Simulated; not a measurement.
Wanted: the native input for a run.

* Task: single point
* Functional: PBE
* Potentials or basis: built-in PAW earlier set
* Cutoff: 540 eV (not typed: the program's choice for these potentials)
* k mesh: 7 × 7 × 7
* Occupations: fermi-dirac, width 0.05 eV
* Spin: no spin polarisation

The system is RaF2.

```
CELL_PARAMETERS angstrom
0.00000 3.18400 3.18400
3.18400 0.00000 3.18400
3.18400 3.18400 0.00000
ATOMIC_POSITIONS crystal
Ra 0.00467 0.99784 0.99330
F 0.75333 0.74840 0.75717
F 0.25384 0.24842 0.24694
```

The cell isn't the ideal one: atoms moved at random, drawn with an rms of 0.05 Å.

One way to write it, as run:

input.yaml

```yaml
crystal:
  lattice:
    - [0.0, 3.184, 3.184]
    - [3.184, 0.0, 3.184]
    - [3.184, 3.184, 0.0]
  atoms:
    - { symbol: Ra, position: [0.004673, -0.002159, -0.006696] }
    - { symbol: F, position: [0.753334, 0.748398, 0.75717] }
    - { symbol: F, position: [0.253841, 0.248418, 0.246939] }
hamiltonian:
  xc: pbe
  pseudopotentials: { kind: paw }
kpoints:
  mp_grid: { grid: [7, 7, 7] }
scf:
  occupations: { method: fermi_dirac, width: 0.05 }
output:
  forces: true
  stress: true
  eigenvalues: true
```

Potentials or basis: built-in PAW earlier set.

Launch:

```sh
$ dft run input.yaml --threads 2 --pin off --max-ram 5120MiB --backend cpu --events-out ev --progress --plain --runs-dir out
```

Results of the run:

```
Pressure               : 1.9 GPa
Largest force          : 0.147 eV/Å
Band gap on the k mesh : 6.08 eV, indirect (least direct gap 6.20 eV)
```

Caveat: odd divisions of the mesh miss points on the zone boundary, where band edges often lie, so the gap on the mesh can be too wide; spin-orbit coupling is left out, which moves the levels of the heavy elements.

Wall time 21 s on 2 threads of Arm Neoverse V2, with other jobs on the host, peak memory 0.59 GiB.
